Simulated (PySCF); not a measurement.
# B3LYP/6-31G(d) (spherical functions) run of CSe (SMILES [C][Se])

What is the vertical ionisation energy of CSe at B3LYP/6-31G* (spherical functions)? 

The results are computed with PySCF 2.14.0.

### 1 Starting point

The species is CSe (2 atoms), meant as a singlet with charge 0. SMILES: `[C][Se]`. The shape is that of a PBE0-D4/def2-TZVP optimisation.

Bond lengths: C1–Se2 1.671 Å.

### 2 A single-point energy at B3LYP/6-31G(d) (spherical functions)

Input file input.py:

```python
from pyscf import gto, dft

mol = gto.M(
    atom='''
C      0.000000     0.000000    -0.016100
Se     0.000000     0.000000     3.142199
''',
    basis='6-31g*',
    unit='bohr',
    verbose=3,
    spin=0,
    charge=0,
    max_memory=1860,
)

mf = dft.RKS(mol)
mf.xc = 'b3lyp'
mf.grids.level = 4
mf.conv_tol = 1e-10
mf.kernel()
if not mf.converged:
    mf = mf.newton().run(mf.mo_coeff, mf.mo_occ)

energy = mf.e_tot
print('E = %.10f Eh' % energy)
```

Started as:

```sh
$ OMP_NUM_THREADS=1 python input.py
```

What it wrote:

```text
converged SCF energy = -2439.2899469392
E = -2439.2899469392 Eh
```

It took 2.6 s on 1 thread of Arm Neoverse V1, shared host; peak memory 0.22 GiB.

### 3 The doublet cation, same level

Input file run.py:

```python
from pyscf import gto, dft

mol = gto.M(
    atom='''
C      0.000000     0.000000    -0.016100
Se     0.000000     0.000000     3.142199
''',
    basis='6-31g*',
    charge=1,
    spin=1,
    unit='bohr',
    verbose=3,
    max_memory=1860,
)

mf = dft.UKS(mol)
mf.xc = 'b3lyp'
mf.grids.level = 4
mf.conv_tol = 1e-10
mf.kernel()
if not mf.converged:
    mf = mf.newton().run(mf.mo_coeff, mf.mo_occ)

energy = mf.e_tot
print('E = %.10f Eh' % energy)
```

Started as:

```sh
$ OMP_NUM_THREADS=1 python run.py
```

What it wrote:

```text
converged SCF energy = -2438.89002807906  <S^2> = 0.82161326  2S+1 = 2.0703751
E = -2438.8900280791 Eh
```

Wall time 4.8 s (1 thread of Arm Neoverse V1, shared host); peak memory 0.23 GiB.

### 4 Summary of results

At B3LYP/6-31G* (spherical functions):

```
                                          quantity           value
                         singlet CSe: total energy  -2439.28995 Eh
                        singlet CSe: dipole moment          1.78 D
                          singlet CSe: HOMO energy        -8.10 eV
                          singlet CSe: LUMO energy        -2.42 eV
                        singlet CSe: HOMO–LUMO gap         5.68 eV
                      doublet cation: total energy  -2438.89003 Eh
doublet cation: HOMO energy (highest over α and β)       -16.73 eV
 doublet cation: LUMO energy (lowest over α and β)       -13.50 eV
                              doublet cation: ⟨S²⟩           0.822
vertical ionisation energy (to the doublet cation)       10.882 eV
```

What this shows: Removing an electron at fixed nuclei costs 10.88 eV (251 kcal/mol). −ε(HOMO) before ionisation, 8.10 eV, is 2.79 eV below this ionisation energy.
